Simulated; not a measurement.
# ScC (zincblende): how the settings move a single-point run

Question: which choices in the input matter for ScC (zincblende)?

Method: reference: DFT PBE, scalar-relativistic, plane waves, PAW.

### 1 The system as given

It takes space group F-43m (No. 216, cubic). The conventional cell has a = 5.078 Å, b = 5.078 Å, c = 5.078 Å, α = 90.00°, β = 90.00°, γ = 90.00°. Around Sc (site symmetry -43m) lie 4 C at 2.20 Å. C (site symmetry -43m) is surrounded by 4 Sc at 2.20 Å.

As a file:

```
Sc C
1.0
     0.00000    2.53888    2.53888
     2.53888    0.00000    2.53888
     2.53888    2.53888    0.00000
Sc C
1 1
Direct
  0.00000 0.00000 0.00000
  0.25000 0.25000 0.25000
```

### 2 Reference

The input, input.yaml:

```yaml
crystal:
  lattice:
    - [0.0, 2.5388751442, 2.5388751442]
    - [2.5388751442, 0.0, 2.5388751442]
    - [2.5388751442, 2.5388751442, 0.0]
  atoms:
    - { symbol: Sc, position: [0.0, 0.0, 0.0] }
    - { symbol: C, position: [0.25, 0.25, 0.25] }
basis:
  ecutwfc: 420
  ecutrho_ratio: 4
kpoints:
  mp_grid: { grid: [12, 12, 12] }
hamiltonian:
  xc: pbe
scf:
  occupations: { method: gaussian, width: 0.05 }
output:
  forces: true
  stress: true
  eigenvalues: true
```

On the command line:

```
$ dft run input.yaml --threads 2 --pin off --max-ram 2662MiB --backend cpu --events-out ev --progress --plain --runs-dir out
```

### 3 Changed: ecutwfc 51.4 Ry, pseudopotentials.kind nc, pseudopotentials.accuracy standard

Edit input.yaml of step 2 so:

```diff
@@ -9,3 +9,3 @@
 basis:
-  ecutwfc: 420
+  ecutwfc: "51.4 Ry"
   ecutrho_ratio: 4
@@ -15,2 +15,3 @@
   xc: pbe
+  pseudopotentials: { kind: nc, accuracy: standard }
 scf:
@@ -20,2 +21 @@
   stress: true
-  eigenvalues: true
```

### 4 Changed: ecutrho_ratio 12

Edit input.yaml of step 2 so:

```diff
@@ -10,3 +10,3 @@
   ecutwfc: 420
-  ecutrho_ratio: 4
+  ecutrho_ratio: 12
 kpoints:
@@ -20,2 +20 @@
   stress: true
-  eigenvalues: true
```

### 5 Changing settings: basis.precision f64, mp_grid.grid [18, 18, 18], eigensolver.kind davidson

Edit input.yaml of step 2 so:

```diff
@@ -11,4 +11,5 @@
   ecutrho_ratio: 4
+  precision: f64
 kpoints:
-  mp_grid: { grid: [12, 12, 12] }
+  mp_grid: { grid: [18, 18, 18] }
 hamiltonian:
@@ -17,2 +18,3 @@
   occupations: { method: gaussian, width: 0.05 }
+  eigensolver: { kind: davidson }
 output:
@@ -20,2 +22,5 @@
   stress: true
-  eigenvalues: true
+  write_density: true
+  write_potential: true
+  elf: true
+  volumetric_format: npy
```

### 6 A run with other settings

Edit input.yaml of step 2 so:

```diff
@@ -16,3 +16,4 @@
 scf:
-  occupations: { method: gaussian, width: 0.05 }
+  occupations: { method: fermi_dirac, width: 0.005 }
+  convergence: { dr2_threshold: 0.0001 }
 output:
@@ -20,2 +21 @@
   stress: true
-  eigenvalues: true
```

(Steps that only read results are left out.)

What does the calculation give? Wanted: for each run, ending; energy change; pressure; gap; force.

The runs gave:

```
                                                                             run     ending       energy change  pressure (GPa)  gap (eV)  force (eV/Å)  cycles   time
                                                                       reference  converged                   0             0.0      0.00          0.00       6  1.1 s
1: ecutwfc 51.4 Ry, pseudopotentials.kind nc, pseudopotentials.accuracy standard  converged      not comparable            -0.2      0.00          0.00       7  2.4 s
                                                             2: ecutrho_ratio 12  converged        0.0 meV/atom             0.0      0.00          0.00       6  1.3 s
    3: basis.precision f64, mp_grid.grid [18, 18, 18], eigensolver.kind davidson  converged       -0.3 meV/atom             0.0      0.00          0.00       6  4.3 s
4: occupations.method fermi_dirac, occupations.width 0.005, dr2_threshold 0.0001  converged  0.0 meV/atom (σ→0)            -0.1      0.00          0.00       6  1.1 s
```

Times don't compare one to one where runs were asked for different outputs or read a saved state (see the inputs); cycles may leave out searches for a lower state.

Residual by cycle in the longest SCF loop of each run; runs are numbered as in the table. The quantity is the density residual dr2, in eV.

```
cycle  reference    run 1    run 2    run 3    run 4
    1    0.00492     2.67  0.00493  0.00536  0.00459
    2    0.00212    0.321  0.00212  0.00245    0.002
    3     1.0e-5   0.0515   1.0e-5   1.3e-4   1.0e-5
    4     2.9e-7  0.00204   2.6e-7   2.8e-6   2.5e-7
    5     2.5e-8   1.7e-5   2.0e-8   1.8e-7   1.9e-8
    6    8.1e-10   6.6e-7  8.3e-10   2.2e-9  7.9e-10
    7          -  9.8e-10        -        -        -
```

**Reading.** Run 1 ran under the cutoff that the potentials recommend, as the log warns, so basis error is mixed into its values.

Cost: 5 timed runs behind this (inputs of 2 atoms) took 1.1 to 4.3 s of wall time each (median 1.3 s), on 2 threads of Arm Neoverse V2. Of these: PBE single point, 1.1 s. The hosts were shared, so the times are rough. The program was a development build.
